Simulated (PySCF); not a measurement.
# C4H9B: NMR shifts, electronic excitations and K edges in gas and solvents

Aim: compute the NMR shifts, electronic excitations and K edges of C4H9B (`B[C@@H](C)C=C`), and see what a dielectric continuum does where one was used.

Computed with PySCF 2.14.0, with density-fitted response routines of our own, on a single molecule, in the gas phase or a continuum. Atoms count from 0, in the outputs and in this text.

## 1. The starting structure

14 atoms, charge 0, multiplicity 1; geometry from: GFN2-xTB.

Bonds of the start (Å): B0–C1 1.57, C1–C2 1.52, C1–C3 1.50, C3–C4 1.33, B0–H5 1.17, B0–H6 1.17, C1–H7 1.09, C2–H8 1.09, C2–H9 1.09, C2–H10 1.09, C3–H11 1.08, C4–H12 1.08, C4–H13 1.08.

## 2. Geometry optimisation at PBE0-D3(BJ)/def2-SVP

What the job is given:

```
{"job": {"xc": "PBE0", "basis": "def2-SVP", "d3": "d3bj", "grid": 1, "kind": "geom"}, "charge": 0, "multiplicity": 1}
B     -0.238828     1.423830    -0.260750
C     -0.296469     0.071971     0.539654
C     -1.579084    -0.747604     0.574915
C      0.691358    -0.435967    -0.473612
C      1.999834    -0.197956    -0.436849
H     -0.893991     1.568203    -1.219377
H      0.482490     2.275091     0.086341
H      0.156752     0.097334     1.530903
H     -2.283874    -0.304556     1.275465
H     -2.048074    -0.774633    -0.406069
H     -1.381353    -1.770979     0.893301
H      0.270610    -0.993598    -1.300294
H      2.450812     0.351524     0.372803
H      2.669139    -0.563134    -1.198597
```

The program printed:

```text
step   0  E = -182.28218785  max force = 0.018671
step   1  E = -182.28633532  max force = 0.007129
step   2  E = -182.28700329  max force = 0.005109
step   3  E = -182.28741699  max force = 0.007221
step   4  E = -182.28813870  max force = 0.007941
step   5  E = -182.28865623  max force = 0.014308
step   6  E = -182.28912648  max force = 0.005932
step   7  E = -182.29030101  max force = 0.007274
step   8  E = -182.29199956  max force = 0.006432
step   9  E = -182.29097055  max force = 0.018990
step  10  E = -182.29343120  max force = 0.007003
step  11  E = -182.29435225  max force = 0.004497
step  12  E = -182.29403271  max force = 0.006541
step  13  E = -182.29511364  max force = 0.005641
step  14  E = -182.29572331  max force = 0.005629
step  15  E = -182.29593741  max force = 0.006369
step  16  E = -182.29621532  max force = 0.002728
step  17  E = -182.29618442  max force = 0.004807
step  18  E = -182.29639482  max force = 0.002364
step  19  E = -182.29639723  max force = 0.001925
step  20  E = -182.29643344  max force = 0.000643
step  21  E = -182.29644589  max force = 0.000704
step  22  E = -182.29645603  max force = 0.000493
step  23  E = -182.29646248  max force = 0.000386
optimisation converged
```

It took 100 s on 1 thread, shared host.

Along the way: (the energy doesn't fall at every step)

```tsv
step	energy from step 0 (eV)	largest force component (eV/Å)
0	0.0000	0.9601
1	-0.1129	0.3666
2	-0.1310	0.2627
3	-0.1423	0.3713
4	-0.1619	0.4083
5	-0.1760	0.7357
6	-0.1888	0.3050
7	-0.2208	0.3740
8	-0.2670	0.3307
9	-0.2390	0.9765
10	-0.3059	0.3601
11	-0.3310	0.2312
12	-0.3223	0.3364
13	-0.3517	0.2901
14	-0.3683	0.2895
15	-0.3741	0.3275
16	-0.3817	0.1403
17	-0.3809	0.2472
18	-0.3866	0.1216
19	-0.3867	0.0990
20	-0.3876	0.0331
21	-0.3880	0.0362
22	-0.3883	0.0254
23	-0.3884	0.0198
```

Close pairs (by a distance rule), those that changed most:

```tsv
bond	before (Å)	after (Å)	change (Å)
B0–C4	2.770	1.653	-1.117
B0–C1	1.572	1.976	+0.404
B0–C3	2.090	1.735	-0.355
C1–C3	1.503	1.383	-0.120
C3–C4	1.330	1.448	+0.117
B0–H6	1.169	1.207	+0.038
B0–H5	1.170	1.208	+0.038
C1–C2	1.523	1.493	-0.029
```

The next job starts from the end point, and lists it.

```tsv
at the end point	value
point group (found at 0.08 Å tolerance)	C1
rotational constants (GHz, main isotopes)	12.715, 3.467, 3.182
dipole moment (D)	2.17
```

The optimised geometry no longer has the bonds of the starting formula, so what follows describes that rearranged structure.

## 3. NMR shieldings: PBE0/pcSseg-1 in benzene

What the job is given:

```
{"job": {"kind": "nmr", "xc": "PBE0", "basis": "pcSseg-1", "solvent": "benzene", "pop": true}, "charge": 0, "multiplicity": 1}
B      0.403381     1.165807    -0.487050
C     -0.257225    -0.314698     0.642108
C     -1.673526    -0.787440     0.663982
C      0.613535    -0.554500    -0.405835
C      1.792119     0.272296    -0.558150
H     -0.249403     1.433775    -1.467642
H      0.407846     1.931085     0.445989
H      0.155103     0.038144     1.591947
H     -2.340944    -0.007523     1.060375
H     -2.025485    -1.058958    -0.341763
H     -1.781817    -1.668367     1.318532
H      0.205525    -1.041954    -1.297844
H      2.430729     0.429934     0.315466
H      2.331610     0.162992    -1.501314
```

Method: GIAO PBE0/pcSseg-1 NMR shielding, non-relativistic, IEF-PCM benzene.

The program printed:

```text
coarse grid: 11016 points
cycle   1  E = -182.3310011415  dE =  4.888e-01  |g| = 3.304e-01  |ddm| = 3.113e+00
cycle   2  E = -182.3306898876  dE =  3.113e-04  |g| = 3.523e-01  |ddm| = 6.469e-01
cycle   3  E = -182.3646088023  dE = -3.392e-02  |g| = 4.630e-02  |ddm| = 3.190e-01
cycle   4  E = -182.3649658578  dE = -3.571e-04  |g| = 2.733e-02  |ddm| = 5.872e-02
cycle   5  E = -182.3651571619  dE = -1.913e-04  |g| = 3.879e-03  |ddm| = 2.545e-02
cycle   6  E = -182.3651606754  dE = -3.513e-06  |g| = 1.505e-03  |ddm| = 4.381e-03
final grid: 104392 points
cycle   7  E = -182.3937412541  dE = -3.728e-05  |g| = 7.669e-03  |ddm| = 2.941e-02
cycle   8  E = -182.3937377558  dE =  3.498e-06  |g| = 8.578e-03  |ddm| = 1.374e-02
cycle   9  E = -182.3937572968  dE = -1.954e-05  |g| = 3.138e-04  |ddm| = 7.183e-03
cycle  10  E = -182.3937573172  dE = -2.042e-08  |g| = 1.630e-04  |ddm| = 4.381e-04
cycle  11  E = -182.3937573241  dE = -6.877e-09  |g| = 2.665e-05  |ddm| = 1.469e-04
cycle  12  E = -182.3937573243  dE = -1.367e-10  |g| = 1.254e-05  |ddm| = 3.095e-05
converged SCF energy = -182.3937573243

GIAO shielding tensors (ppm)
atom      isotropic    diamagn.    paramagn.     s11        s22        s33       span
  0 B      146.954     193.585     -46.630    113.010    152.297    175.557     62.547
  1 C       73.102     258.626    -185.524    -22.039     86.036    155.308    177.347
  2 C      164.596     246.837     -82.242    152.732    154.102    186.953     34.221
  3 C       75.470     256.997    -181.527     -1.150     74.252    153.309    154.459
  4 C      152.571     254.831    -102.260    125.015    153.628    179.070     54.054
  5 H       31.518      30.905       0.613     27.069     28.610     38.875     11.805
  6 H       29.802      30.656      -0.854     26.740     28.755     33.910      7.170
  7 H       26.769      33.076      -6.307     22.896     25.283     32.127      9.231
  8 H       29.314      28.688       0.626     24.544     27.468     35.929     11.385
  9 H       29.679      29.886      -0.207     25.837     28.725     34.476      8.639
 10 H       29.225      27.794       1.431     25.045     26.479     36.151     11.106
 11 H       26.437      32.546      -6.108     22.905     25.979     30.428      7.523
 12 H       29.849      30.675      -0.826     24.554     26.601     38.392     13.838
 13 H       29.115      29.754      -0.639     24.652     25.792     36.900     12.248
```

Wall time 10 s (1 thread, shared host).

Shifts follow as δ = σ(reference) − σ, with reference shieldings (ppm) from runs at the same level and on the same kind of geometry: 1H TMS 31.25, 13C TMS 184.9, 11B BF3·OEt2 101.0. The references are single molecules in the same continuum. Each atom is listed at this fixed geometry, with no averaging over motion; a spectrum would average atoms that exchange fast.

```tsv
atoms	σ (ppm)	δ (ppm)
C1	73.1	111.8
C3	75.5	109.4
C4	152.6	32.3
C2	164.6	20.3
H11	26.44	4.82
H7	26.77	4.49
H13	29.11	2.14
H10	29.23	2.03
H8	29.31	1.94
H9	29.68	1.58
H6	29.80	1.45
H12	29.85	1.41
H5	31.52	-0.26
B0	147.0	-45.9
```

The run also stored atomic charges by several schemes (e):

```tsv
atoms	Mulliken	IAO	Hirshfeld	ESP fit
B0	-0.12	-0.18	-0.01	-0.01
C1	-0.30	-0.09	0.01	0.05
C2	-0.21	-0.42	-0.10	-0.53
C3	-0.12	-0.09	-0.02	-0.14
C4	-0.27	-0.37	-0.12	-0.49
```

Mayer bond orders: B0–C1 0.44, C1–C2 1.05, C1–C3 1.37, C3–C4 1.10.

## 4. Nuclear shieldings: PBE0/pcSseg-1 in chloroform

The job, as its differences from that of step 3:

```diff
@@ -1,2 +1,2 @@
-{"job": {"kind": "nmr", "xc": "PBE0", "basis": "pcSseg-1", "solvent": "benzene", "pop": true}, "charge": 0, "multiplicity": 1}
+{"job": {"kind": "nmr", "xc": "PBE0", "basis": "pcSseg-1", "solvent": "chloroform", "pop": false}, "charge": 0, "multiplicity": 1}
 B      0.403381     1.165807    -0.487050
```

Method: GIAO PBE0/pcSseg-1 NMR shielding, non-relativistic, IEF-PCM chloroform.

The program printed:

```text
coarse grid: 11016 points
cycle   1  E = -182.3330511157  dE =  4.869e-01  |g| = 3.273e-01  |ddm| = 3.113e+00
cycle   2  E = -182.3334372486  dE = -3.861e-04  |g| = 3.453e-01  |ddm| = 6.249e-01
cycle   3  E = -182.3659695179  dE = -3.253e-02  |g| = 4.303e-02  |ddm| = 3.060e-01
cycle   4  E = -182.3662669390  dE = -2.974e-04  |g| = 2.609e-02  |ddm| = 5.364e-02
cycle   5  E = -182.3664405898  dE = -1.737e-04  |g| = 3.698e-03  |ddm| = 2.357e-02
cycle   6  E = -182.3664438136  dE = -3.224e-06  |g| = 1.402e-03  |ddm| = 4.132e-03
final grid: 104392 points
cycle   7  E = -182.3950150323  dE = -3.732e-05  |g| = 7.691e-03  |ddm| = 2.933e-02
cycle   8  E = -182.3950117138  dE =  3.319e-06  |g| = 8.564e-03  |ddm| = 1.373e-02
cycle   9  E = -182.3950311976  dE = -1.948e-05  |g| = 3.034e-04  |ddm| = 7.100e-03
cycle  10  E = -182.3950312163  dE = -1.864e-08  |g| = 1.593e-04  |ddm| = 4.036e-04
cycle  11  E = -182.3950312228  dE = -6.496e-09  |g| = 2.659e-05  |ddm| = 1.396e-04
cycle  12  E = -182.3950312229  dE = -1.344e-10  |g| = 1.334e-05  |ddm| = 3.161e-05
converged SCF energy = -182.3950312229

GIAO shielding tensors (ppm)
atom      isotropic    diamagn.    paramagn.     s11        s22        s33       span
  0 B      147.133     193.621     -46.487    113.758    152.079    175.563     61.805
  1 C       71.833     258.584    -186.751    -23.975     83.975    155.498    179.473
  2 C      164.701     246.913     -82.212    152.767    154.244    187.093     34.326
  3 C       75.544     256.880    -181.336     -0.901     73.708    153.825    154.726
  4 C      153.023     254.928    -101.905    125.697    153.906    179.466     53.770
  5 H       31.624      31.051       0.574     27.197     28.737     38.940     11.743
  6 H       29.905      30.780      -0.875     26.844     28.858     34.015      7.171
  7 H       26.670      32.980      -6.310     22.824     25.155     32.030      9.206
  8 H       29.300      28.663       0.637     24.533     27.453     35.914     11.381
  9 H       29.630      29.845      -0.214     25.774     28.684     34.433      8.660
 10 H       29.177      27.727       1.450     24.998     26.407     36.124     11.126
 11 H       26.358      32.427      -6.069     22.789     25.879     30.408      7.619
 12 H       29.832      30.637      -0.805     24.529     26.549     38.417     13.889
 13 H       29.088      29.725      -0.636     24.633     25.739     36.893     12.260
```

It took 9.3 s on 1 thread, shared host.

In short: δ C1 113.3, C3 109.6, C4 32.1, C2 20.5, H11 4.89, H7 4.58 ppm.

[end of part 1 of 2]
